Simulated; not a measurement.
# Si3S2: from a guess to a relaxed structure

Aim: relax a trial structure of Si3S2 and see where it ends.

Computed with an electronic-structure code (DFT PBE, scalar-relativistic, plane waves, PAW, unless a step's input says otherwise).

2 further runs of the same task are left out: 1 that didn't finish, 1 set aside as unsound or not needed.

### Step 1. The starting structure

Symmetry: I4/mmm, No. 139, tetragonal system. Conventional cell: a = 6.006 Å, b = 6.006 Å, c = 6.150 Å, α = 90.00°, β = 90.00°, γ = 90.00°. Si (site symmetry 4mm) has 1 Si at 1.86 Å as nearest neighbours. Si (site symmetry 4/mmm) is surrounded by 2 Si at 1.86 Å. Around S (site symmetry -4m2) lie 8 Si at 3.02 to 3.37 Å and 2 S at 3.08 Å.

As a file:

```cif
data_structure
_symmetry_space_group_name_H-M 'I4/mmm'
_symmetry_Int_Tables_number 139
_cell_length_a 6.0060
_cell_length_b 6.0060
_cell_length_c 6.1504
_cell_angle_alpha 90.000
_cell_angle_beta 90.000
_cell_angle_gamma 90.000
_cell_volume 221.86
loop_
_atom_site_label
_atom_site_type_symbol
_atom_site_symmetry_multiplicity
_atom_site_Wyckoff_symbol
_atom_site_fract_x
_atom_site_fract_y
_atom_site_fract_z
_atom_site_occupancy
Si1 Si 4 e 0.00000 0.00000 0.69780 1
Si2 Si 2 a 0.00000 0.00000 0.00000 1
S1 S 4 d 0.00000 0.50000 0.25000 1
```

Recipe of the guess: random cell by space group and Wyckoff sites (I4/mmm, No. 139). The dimensions are guesses.

### Step 2. The guess as it stands, on a coarse mesh

The input, input.yaml:

```yaml
crystal:
  lattice:
    - [-3.00301668, 3.00301668, 3.07520773]
    - [3.00301668, -3.00301668, 3.07520773]
    - [3.00301668, 3.00301668, -3.07520773]
  atoms:
    - { symbol: Si, position: [0.69780355, 0.69780355, 0.0] }
    - { symbol: Si, position: [0.30219645, 0.30219645, 0.0] }
    - { symbol: Si, position: [0.0, 0.0, 0.0] }
    - { symbol: S, position: [0.75, 0.25, 0.5] }
    - { symbol: S, position: [0.25, 0.75, 0.5] }
basis:
  ecutwfc: 420
kpoints:
  mp_grid: { grid: [4, 4, 4] }
hamiltonian:
  xc: pbe
scf:
  occupations: { method: gaussian, width: 0.1 }
  lower_state_search: "off"
output:
  forces: true
  stress: true
  eigenvalues: true
```

On the command line:

```console
dft run input.yaml --threads 1 --pin off --max-ram 2560MiB --backend cpu --events-out ev --progress --plain --runs-dir out
```

The program printed, shortened:

```text
Warning: RAYON_NUM_THREADS=1 ignored (pool sized by the plan → 1); use --threads N
[...]
Pseudopotentials: kind: paw
Pseudopotential: Si, paw, valence charge 4, recommended cutoff 420 eV (normal), Si.paw
Pseudopotential: S, paw, valence charge 6, recommended cutoff 420 eV (normal), S.paw
Functional definition: PBE
[...]
Crystal: 5 atoms, lattice volume = 110.930 Å³
Basis set: ecut = 420 eV, 2155 PW (Γ), exchange–correlation on 72×72×72 points (8 copies of the dense FFT grid, shifted against one another)
Bands: 17, of which v1, the nominal top of the filled ones, is band 12 counted from 1 (11 counted from 0)
Symmetry: 16 space group operations
Space group: I4/mmm (ITA 139), of the structure as read, at distance tolerance 4.8e-5 Å
[...]
Entropy (-TS):   -0.016889 eV (-3.378 meV/atom)
Fermi energy:    5.086760 eV
[...]
--- Forces (eV/Å), atoms counted from 1 ---
  atom   1  Si    -0.00000000     0.00000000    -9.88541132
  atom   2  Si     0.00000000     0.00000000     9.88541132
  atom   3  Si     0.00000000     0.00000000     0.00000000
  atom   4  S      0.00000000    -0.00000000     0.00000000
  atom   5  S      0.00000000    -0.00000000     0.00000000
[...]
--- Stress (GPa, compression-positive) ---
      -12.819926       0.000000       0.000000
        0.000000     -12.819926       0.000000
        0.000000       0.000000      51.195503
  P = ⅓ Tr σ = 8.5186 GPa (85.186 kbar)
--- Band table (eV; the first three rows and the last of 13) ---
  k-point 0: bands = ["-8.2636", "-6.2182", "-4.9629", "-2.7028", "-1.0020", "1.2519", "1.2519", "1.6125", "1.6656", "1.6656", "5.1997", "5.1997", "5.5322", "6.6152", "6.6152", "7.8646", "7.9288"]
[...]
```

Run time: 4.1 s. Hardware: 1 thread of AMD EPYC (Zen 3), shared host; peak memory 0.36 GiB.

From the probe: pressure 8.5 GPa, largest force 9.89 eV/Å, gap on this mesh none (metal). A cheap, loose relaxation comes first.

### Step 3. A loose first relaxation

input.yaml, as its differences from that of step 2:

```diff
@@ -24 +24,6 @@
   eigenvalues: true
+relax:
+  adjacent_minimum: "off"
+  f_tol: 0.04
+  max_steps: 70
+  cell: { stress_tol: 0.4 }
```

On the command line:

```console
dft run input.yaml --threads 1 --pin off --max-ram 2560MiB --backend cpu --events-out ev --progress --plain --runs-dir out
```

The program printed:

```text
Warning: RAYON_NUM_THREADS=1 ignored (pool sized by the plan → 1); use --threads N
Engine: dft, x86_64-unknown-linux-gnu
[... 4 set-up lines as earlier in the session ...]
  parameter kappa = 0.804
  parameter beta = 0.06672455060314922
  exchange = pbe_x(kappa = kappa, mu = beta*pi^2/3)
  correlation = pbe_c(beta = beta)
Crystal: 5 atoms, lattice volume = 110.930 Å³
Basis set: ecut = 420 eV, 2155 PW (Γ), exchange–correlation on 72×72×72 points (8 copies of the dense FFT grid, shifted against one another)
Bands: 17, of which v1, the nominal top of the filled ones, is band 12 counted from 1 (11 counted from 0)
[... 2 set-up lines as earlier in the session ...]
k-points: 13 of 64
Non-local potential: Si, projectors of the file, l = 0: 2, l = 1: 2, l = 2: 2
Non-local potential: S, projectors of the file, l = 0: 2, l = 1: 2, l = 2: 2
PAW form: soft (Blöchl's): semilocal exchange-correlation on the pseudo side does not see the compensation charge
PAW one-centre angular grid: Si, 110 points (default); XC on 64 Gauss nodes
PAW one-centre angular grid: S, 110 points (default); XC on 64 Gauss nodes
Initial density: superposition of atomic densities (neutral atoms: chi_scale 0, normalization atom), corrected by the library's trained network
Initial wavefunctions: pseudopotential atomic-orbital guess
Functional: x = pbe(κ = 0.804, μ = 0.2195149727645171), c = pbe(β = 0.06672455060314922)
SCF iter   1: F=—  HF=-3703.381193 eV  |F-HF|=—  |Δ(HF+E_count)|=         —  Δρ=4.29e-3  dr2=4.93e-2  ethr=1.77e-3  ⟨swp⟩=7.2  Hψ=1437  notcnv=0
preconditioner: auto → Resta (q_TF=auto, 2.114 Å⁻¹)  ε∞=6.9  [insulator: Δε(μ)=0.175 eV  Ē_g=7.125 eV  σ=0.100 eV  W_gap=0.77  n_scr=18 (ndim 8)  ℏωp=17.3 eV  f_vac=0.000  D(μ)=4.20/eV (n_scr^D=42)  ε∞_Penn≈6.9]
SCF iter   2: F=—  HF=-3703.375718 eV  |F-HF|=—  |Δ(HF+E_count)|=   5.47e-3  Δρ=2.49e-3  dr2=1.85e-2  ethr=2.05e-4  ⟨swp⟩=1.0  Hψ=325  notcnv=0
SCF iter   3: F=—  HF=-3703.373502 eV  |F-HF|=—  |Δ(HF+E_count)|=   2.22e-3  Δρ=5.73e-4  dr2=4.58e-4  ethr=7.71e-5  ⟨swp⟩=2.1  Hψ=286  notcnv=0
SCF iter   4: F=—  HF=-3703.373477 eV  |F-HF|=—  |Δ(HF+E_count)|=   2.47e-5  Δρ=1.46e-4  dr2=2.80e-5  ethr=1.91e-6  ⟨swp⟩=2.1  Hψ=320  notcnv=0
SCF iter   5: F=—  HF=-3703.373422 eV  |F-HF|=—  |Δ(HF+E_count)|=   5.50e-5  Δρ=3.83e-5  dr2=2.36e-6  ethr=1.17e-7  ⟨swp⟩=2.5  Hψ=390  notcnv=0
SCF iter   6: F=-3703.373423 eV  HF=-3703.373423 eV  |F-HF|=8.93e-9  |Δ(HF+E_count)|=   1.02e-6  Δρ=6.21e-6  dr2=8.50e-8  ethr=4.17e-10  ⟨swp⟩=6.9  Hψ=1299  notcnv=0
SCF 1 converged in 6 iterations: F = -3703.373423 eV  dr2 = 8.50e-8
relax step   1: F+E_penalty+E_count = -3703.37342295 eV  Δ(F+E_penalty+E_count) = +0.000e0 eV  max|allowed force component| = 9.885e0 eV/Å  Δτ_max = 0.0000 Å  P = +8.519 GPa  Ω = 110.930 Å³  (6 SCF iters, dr2 threshold 1.00e-7 eV, accepted)
Crystal: 5 atoms, lattice volume = 106.491 Å³
Basis set: ecut = 420 eV, 2067 PW (Γ), exchange–correlation on 72×72×72 points (8 copies of the dense FFT grid, shifted against one another)
Initial density: handed on by an earlier stage of this run
Initial wavefunctions: those handed on with the density
SCF iter   1: F=—  HF=-3707.023180 eV  |F-HF|=—  |Δ(HF+E_count)|=         —  Δρ=2.19e-2  dr2=1.21e0  ethr=3.10e-3  ⟨swp⟩=7.1  Hψ=1286  notcnv=0
preconditioner: auto → Kerker (q_TF=auto, 2.128 Å⁻¹)  [metal: Δε(μ)=0.072 eV  Ē_g=7.319 eV  σ=0.100 eV  W_gap=0.38  n_scr=14 (ndim 8)  ℏωp=17.6 eV  f_vac=0.000  D(μ)=5.42/eV (n_scr^D=50)]
SCF iter   2: F=—  HF=-3706.819451 eV  |F-HF|=—  |Δ(HF+E_count)|=   2.04e-1  Δρ=1.06e-2  dr2=3.09e-1  ethr=3.10e-3  ⟨swp⟩=1.3  Hψ=332  notcnv=0  defer=1
SCF iter   3: F=—  HF=-3706.751035 eV  |F-HF|=—  |Δ(HF+E_count)|=   6.84e-2  Δρ=1.22e-3  dr2=1.55e-3  ethr=1.29e-3  ⟨swp⟩=2.8  Hψ=390  notcnv=0  defer=6
SCF iter   4: F=—  HF=-3706.750975 eV  |F-HF|=—  |Δ(HF+E_count)|=   6.03e-5  Δρ=2.59e-4  dr2=8.99e-5  ethr=6.47e-6  ⟨swp⟩=2.3  Hψ=398  notcnv=0  defer=5
SCF iter   5: F=—  HF=-3706.750949 eV  |F-HF|=—  |Δ(HF+E_count)|=   2.63e-5  Δρ=5.58e-5  dr2=5.87e-6  ethr=3.75e-7  ⟨swp⟩=2.2  Hψ=368  notcnv=0  defer=6
SCF iter   6: F=-3706.750950 eV  HF=-3706.750950 eV  |F-HF|=7.57e-8  |Δ(HF+E_count)|=   1.02e-6  Δρ=1.27e-5  dr2=2.61e-7  ethr=2.08e-9  ⟨swp⟩=8.8  Hψ=1166  notcnv=0
SCF 2 converged in 6 iterations: F = -3706.750950 eV  dr2 = 2.61e-7
relax step   2: F+E_penalty+E_count = -3706.75094961 eV  Δ(F+E_penalty+E_count) = -3.378e0 eV  max|allowed force component| = 1.181e0 eV/Å  Δτ_max = 0.1325 Å  P = -0.701 GPa  Ω = 106.491 Å³  energy of the carried Pulay correction = +3.615e-4 eV  (6 SCF iters, dr2 threshold 5.00e-7 eV, accepted)
Crystal: 5 atoms, lattice volume = 98.959 Å³
Basis set: ecut = 420 eV, 1971 PW (Γ), exchange–correlation on 72×72×72 points (8 copies of the dense FFT grid, shifted against one another)
iter 1 solved again at ethr=2.54e-4 eV; its pass at ethr=3.10e-3 eV (dr2=6.11e-2 eV) is discarded
SCF iter   1: F=—  HF=-3708.258839 eV  |F-HF|=—  |Δ(HF+E_count)|=         —  Δρ=5.62e-3  dr2=6.07e-2  ethr=2.54e-4  ⟨swp⟩=1.0  Hψ=1544  notcnv=0
preconditioner: auto → none  [insulator: Δε(μ)=0.189 eV  Ē_g=7.646 eV  σ=0.100 eV  W_gap=0.63  n_scr=14 (ndim 8)  ℏωp=18.3 eV  f_vac=0.000  D(μ)=4.28/eV (n_scr^D=42)  ε∞_Penn≈6.7]
SCF iter   2: F=—  HF=-3708.246191 eV  |F-HF|=—  |Δ(HF+E_count)|=   1.26e-2  Δρ=2.05e-3  dr2=4.67e-3  ethr=2.53e-4  ⟨swp⟩=2.2  Hψ=293  notcnv=0
SCF iter   3: F=—  HF=-3708.245869 eV  |F-HF|=—  |Δ(HF+E_count)|=   3.22e-4  Δρ=5.83e-4  dr2=2.31e-4  ethr=1.95e-5  ⟨swp⟩=2.4  Hψ=333  notcnv=0
SCF iter   4: F=—  HF=-3708.245922 eV  |F-HF|=—  |Δ(HF+E_count)|=   5.21e-5  Δρ=8.70e-5  dr2=5.47e-6  ethr=9.64e-7  ⟨swp⟩=2.2  Hψ=369  notcnv=0
iter 5 did not close the SCF: its close was put off for the readings that it lacked (scf_convergence_deferred on its scf_iter line)
SCF iter   5: F=-3708.245926 eV  HF=-3708.245926 eV  |F-HF|=7.69e-8  |Δ(HF+E_count)|=   4.29e-6  Δρ=1.07e-5  dr2=6.45e-8  ethr=2.28e-8  ⟨swp⟩=2.5  Hψ=356  notcnv=0
SCF iter   6: F=-3708.245926 eV  HF=-3708.245926 eV  |F-HF|=1.35e-9  |Δ(HF+E_count)|=   9.01e-8  Δρ=1.38e-6  dr2=8.90e-10  ethr=2.69e-10  ⟨swp⟩=3.0  Hψ=993  notcnv=0
SCF 3 converged in 6 iterations: F = -3708.245926 eV  dr2 = 8.90e-10
relax step   3: F+E_penalty+E_count = -3708.24592591 eV  Δ(F+E_penalty+E_count) = -1.495e0 eV  max|allowed force component| = 7.830e-2 eV/Å  Δτ_max = 0.0188 Å  P = -1.443 GPa  Ω = 98.959 Å³  energy of the carried Pulay correction = +1.010e-3 eV  (6 SCF iters, dr2 threshold 5.00e-7 eV, accepted)
[... 10 lines left out ...]
relax step   4: F+E_penalty+E_count = -3709.39219632 eV  Δ(F+E_penalty+E_count) = -1.146e0 eV  max|allowed force component| = 2.790e-1 eV/Å  Δτ_max = 0.0023 Å  P = -2.109 GPa  Ω = 92.114 Å³  energy of the carried Pulay correction = +1.641e-3 eV  (5 SCF iters, dr2 threshold 5.00e-7 eV, accepted)
[... 11 lines left out ...]
relax step   5: F+E_penalty+E_count = -3709.86179382 eV  Δ(F+E_penalty+E_count) = -4.696e-1 eV  max|allowed force component| = 3.984e-1 eV/Å  Δτ_max = 0.0110 Å  P = +1.508 GPa  Ω = 84.038 Å³  energy of the carried Pulay correction = +2.443e-3 eV  (6 SCF iters, dr2 threshold 5.00e-7 eV, accepted)
[... 10 lines left out ...]
relax step   6: F+E_penalty+E_count = -3709.89996174 eV  Δ(F+E_penalty+E_count) = -3.817e-2 eV  max|allowed force component| = 9.490e-3 eV/Å  Δτ_max = 0.0204 Å  P = -0.660 GPa  Ω = 85.889 Å³  energy of the carried Pulay correction = +2.254e-3 eV  (5 SCF iters, dr2 threshold 5.00e-7 eV, accepted)
[... 13 lines left out ...]
relax step   7: F+E_penalty+E_count = -3709.90924333 eV  Δ(F+E_penalty+E_count) = -9.282e-3 eV  max|allowed force component| = 2.292e-2 eV/Å  Δτ_max = 0.0068 Å  P = +0.281 GPa  Ω = 84.638 Å³  energy of the carried Pulay correction = +2.381e-3 eV  (6 SCF iters, dr2 threshold 5.00e-7 eV, accepted)
[... 12 lines left out ...]
relax step   8: F+E_penalty+E_count = -3709.91910390 eV  Δ(F+E_penalty+E_count) = -9.861e-3 eV  max|allowed force component| = 2.418e-2 eV/Å  Δτ_max = 0.0000 Å  P = +0.382 GPa  Ω = 84.638 Å³  stress off target by 6.12e-1 GPa  SCF on the basis re-selected at this cell (its energy is not comparable with the rows above)  (6 SCF iters)
[... 14 lines left out ...]
relax step   9: F+E_penalty+E_count = -3709.91964840 eV  Δ(F+E_penalty+E_count) = -5.445e-4 eV  max|allowed force component| = 1.186e-2 eV/Å  Δτ_max = 0.0011 Å  P = -0.022 GPa  Ω = 85.079 Å³  energy of the carried Pulay correction = -4.295e-5 eV  (6 SCF iters, dr2 threshold 5.00e-7 eV, accepted)
iter 1 solved again at ethr=1.76e-7 eV; its pass at ethr=3.10e-3 eV (dr2=4.23e-5 eV) is discarded
SCF iter   1: F=—  HF=-3709.919676 eV  |F-HF|=—  |Δ(HF+E_count)|=         —  Δρ=3.48e-6  dr2=8.17e-10  ethr=1.76e-7  ⟨swp⟩=3.0  Hψ=1923  notcnv=0
eigensolver tolerance schedule: the retry pair's looser diagonalisation over-reported the residual by 51710.73 of it (diagonalisation noise at an unbounded share of the residual, at the tolerance the schedule requests for it); recorded, not acted on — ethr = c·dr2/N_el stays at c = 1.0e-1
preconditioner: auto → none  [insulator: Δε(μ)=0.208 eV  Ē_g=8.597 eV  σ=0.100 eV  W_gap=0.75  n_scr=14 (ndim 8)  ℏωp=19.7 eV  f_vac=0.000  D(μ)=0.88/eV (n_scr^D=0)  ε∞_Penn≈6.3]
SCF iter   2: F=—  HF=-3709.919699 eV  |F-HF|=—  |Δ(HF+E_count)|=   2.22e-5  Δρ=1.78e-6  dr2=2.21e-10  ethr=3.40e-12  ⟨swp⟩=3.0  Hψ=484  notcnv=0
iter 3 did not close the SCF: its close was put off for the readings that it lacked (scf_convergence_deferred on its scf_iter line)
SCF iter   3: F=-3709.919699 eV  HF=-3709.919699 eV  |F-HF|=2.06e-10  |Δ(HF+E_count)|=   6.19e-9  Δρ=3.44e-7  dr2=2.07e-11  ethr=1.00e-12  ⟨swp⟩=2.0  Hψ=376  notcnv=0
iter 4 did not close the SCF: its close was put off for the readings that it lacked (scf_convergence_deferred on its scf_iter line)
SCF iter   4: F=-3709.919699 eV  HF=-3709.919699 eV  |F-HF|=4.55e-13  |Δ(HF+E_count)|=  2.12e-10  Δρ=5.06e-8  dr2=1.95e-12  ethr=1.00e-12  ⟨swp⟩=1.0  Hψ=221  notcnv=0
iter 5 did not close the SCF: its close was put off for the readings that it lacked (scf_convergence_deferred on its scf_iter line)
SCF iter   5: F=-3709.919699 eV  HF=-3709.919699 eV  |F-HF|=4.55e-13  |Δ(HF+E_count)|=  9.09e-13  Δρ=2.12e-8  dr2=2.76e-13  ethr=1.00e-12  ⟨swp⟩=1.0  Hψ=221  notcnv=0
iter 6 did not close the SCF: its close was put off for the readings that it lacked (scf_convergence_deferred on its scf_iter line)
SCF iter   6: F=-3709.919699 eV  HF=-3709.919699 eV  |F-HF|=4.55e-13  |Δ(HF+E_count)|=  4.55e-13  Δρ=6.61e-9  dr2=1.85e-14  ethr=1.00e-12  ⟨swp⟩=1.0  Hψ=221  notcnv=0
SCF iter   7: F=-3709.919699 eV  HF=-3709.919699 eV  |F-HF|=4.55e-13  |Δ(HF+E_count)|=    0.00e0  Δρ=8.05e-10  dr2=3.30e-16  ethr=1.00e-12  ⟨swp⟩=1.0  Hψ=494  notcnv=0
SCF 10 converged in 7 iterations: F = -3709.919699 eV  dr2 = 3.30e-16
relax step  10: F+E_penalty+E_count = -3709.91969867 eV  Δ(F+E_penalty+E_count) = -5.027e-5 eV  max|allowed force component| = 1.187e-2 eV/Å  Δτ_max = 0.0000 Å  P = -0.021 GPa  Ω = 85.079 Å³  stress off target by 1.20e-1 GPa  SCF on the basis re-selected at this cell (its energy is not comparable with the rows above)  (7 SCF iters)
basis re-selected at this cell: Δ(F+E_penalty+E_count) = -5.027e-5 eV, ΔP = +0.001 GPa vs the last step (what re-selecting the basis moved, of the pressure what is left beyond the Pulay correction that the steps carried, after the strain that the cell walked since its last selection, with what the two solves' SCF thresholds leave and, on support functions, any second-order correction that the steps lacked; it is no measure of the basis error at this ecutwfc). This SCF's stress stands 1.20e-1 GPa from its target on what of the cell is left free (relax.cell.stress_tol is 4.00e-1 GPa) and its largest allowed force component is 1.19e-2 eV/Å (relax.f_tol is 4.00e-2 eV/Å): within both
SCF converged after 7 iterations
Free energy (F): -3709.919699 eV
Harris-Foulkes:  -3709.919699 eV  (|F-HF|=4.55e-13)
Internal energy: -3709.915280 eV  (E = F + TS)
E sigma→0 (E₀):  -3709.917489 eV
Entropy (-TS):   -0.004419 eV (-0.884 meV/atom)
Fermi energy:    8.826844 eV
--- Per-component energies (eV) ---
  E_band       = 54.869886
  E_kinetic    = 332.349487
  E_local      = -226.525082  (includes V_loc(G=0)·N_el)
  E_nonlocal   = 134.358222
  E_hartree    = 72.788136
  E_xc         = -360.176946
  E_vxc        = -315.651981  (∫ρ·V_xc dr)
  E_paw        = -2736.545023  (= ΣΔE_a)
  E_vpaw       = -15.237059  (= ΣTr[D̂ρ^β])
  E_aug_tail   = 0.000027  (compensation charges beyond the density's cutoff)
  E_ewald      = -926.164100
  E_smearing   = -0.004419  (= −TS)
  E_closure    = 0.000000  (closes the sum)
  Σ components = -3709.919699   (vs F -3709.919699, Δ=0.00e0)
--- Forces (eV/Å), atoms counted from 1 ---
  atom   1  Si     0.00000000    -0.00000000     0.01187339
  atom   2  Si     0.00000000    -0.00000000    -0.01187339
  atom   3  Si     0.00000000     0.00000000     0.00000000
  atom   4  S      0.00000000     0.00000000     0.00000000
  atom   5  S      0.00000000    -0.00000000     0.00000000
  max |Σ_I F_I| component: 9.71e-17 eV/Å
--- Stress (GPa, compression-positive) ---
        0.028178       0.000000      -0.000000
        0.000000       0.028178      -0.000000
       -0.000000       0.000000      -0.120035
  P = ⅓ Tr σ = -0.0212 GPa (-0.212 kbar)
--- Band table (eV; the first three rows and the last of 13) ---
  k-point 0: bands = ["-7.1359", "-4.1712", "1.8764", "1.9139", "1.9139", "2.0640", "3.0018", "4.3891", "4.4078", "4.4078", "4.7421", "7.0761", "7.0761", "7.9126", "10.7523", "12.2387", "13.5134"]
  k-point 1: bands = ["-6.5320", "-4.6874", "-0.3898", "-0.1912", "2.1100", "3.5260", "3.6365", "4.9101", "5.0033", "5.1286", "5.5370", "8.9181", "9.1817", "9.4120", "10.5811", "10.8864", "11.1155"]
  k-point 2: bands = ["-5.5175", "-5.0889", "-2.4903", "-0.9278", "1.5442", "2.8875", "5.9107", "5.9413", "6.2427", "6.5517", "7.9749", "8.1783", "9.0086", "10.4512", "10.6631", "10.6946", "10.8452"]
  k-point 12: bands = ["-6.4223", "-4.4972", "-0.6905", "-0.1034", "1.0728", "1.0728", "4.6427", "4.9698", "4.9698", "6.8223", "7.6215", "10.1136", "10.2889", "10.5795", "10.5795", "12.1301", "12.5576"]
--- Relaxed structure (8 steps of the walk, 8 accepted, 2 SCFs on fresh bases) ---
  F+E_penalty+E_count = -3709.91969867 eV   max|allowed force component| = 1.187e-2 eV/Å   (the final SCF, on the basis selected at the relaxed cell)
  cell:  # Å, volume = 85.0792 Å³
    - [-2.409636277015882, 2.409636277015882, 3.6631991181859016]
    - [2.409636277015882, -2.409636277015882, 3.6631991181859016]
    - [2.409636277015882, 2.409636277015882, -3.6631991181859016]
  atoms:
    - { symbol: Si, position: [0.6672030921352171, 0.6672030921352171, -1.5464331542505921e-34] }
    - { symbol: Si, position: [0.3327969078647831, 0.3327969078647831, -5.928042879644622e-35] }
    - { symbol: Si, position: [-2.820498041569383e-20, -2.8204980415693956e-20, -1.2400750645863901e-34] }
    - { symbol: S, position: [0.75, 0.24999999999999997, 0.5] }
    - { symbol: S, position: [0.24999999999999997, 0.75, 0.5] }
```

Run time: 43 s. Hardware: 1 thread of AMD EPYC (Zen 3), shared host; peak memory 0.38 GiB.

Step by step:

| step | E - E(step 1) (eV/cell) | largest force component (eV/Å) | pressure (GPa) | volume (Å³) |
| --- | --- | --- | --- | --- |
| 1 | 0.0000 | 9.8854 | 8.52 | 110.93 |
| 2 | -3.3775 | 1.1812 | -0.70 | 106.49 |
| 3 | -4.8725 | 0.0783 | -1.44 | 98.96 |
| 4 | -6.0188 | 0.2790 | -2.11 | 92.11 |
| 5 | -6.4884 | 0.3984 | 1.51 | 84.04 |
| 6 | -6.5265 | 0.0095 | -0.66 | 85.89 |
| 7 | -6.5358 | 0.0229 | 0.28 | 84.64 |
| 8 | -6.5457 | 0.0242 | 0.38 | 84.64 |
| 9 | -6.5462 | 0.0119 | -0.02 | 85.08 |
| 10 | -6.5463 | 0.0119 | -0.02 | 85.08 |

Step 1 is the start. Steps 8, 10 each repeat the geometry before them on a plane-wave basis chosen anew, so the energy can jump there without any move.

Lengths and angles in the start's conventional setting:

|  | before | after | change |
| --- | --- | --- | --- |
| a (Å) | 6.006 | 4.819 | -19.8 % |
| b (Å) | 6.006 | 4.819 | -19.8 % |
| c (Å) | 6.150 | 7.326 | +19.1 % |
| volume (Å³/atom) | 22.19 | 17.02 | -23.3 % |
| shortest distance (Å) | 1.859 | 2.438 | +31.2 % |
| space group (0.01 Å) | I4/mmm | I4/mmm | same |

The run keeps the 16 symmetry operations of the start, so it could not have lowered the symmetry.

[end of part 1 of 3]
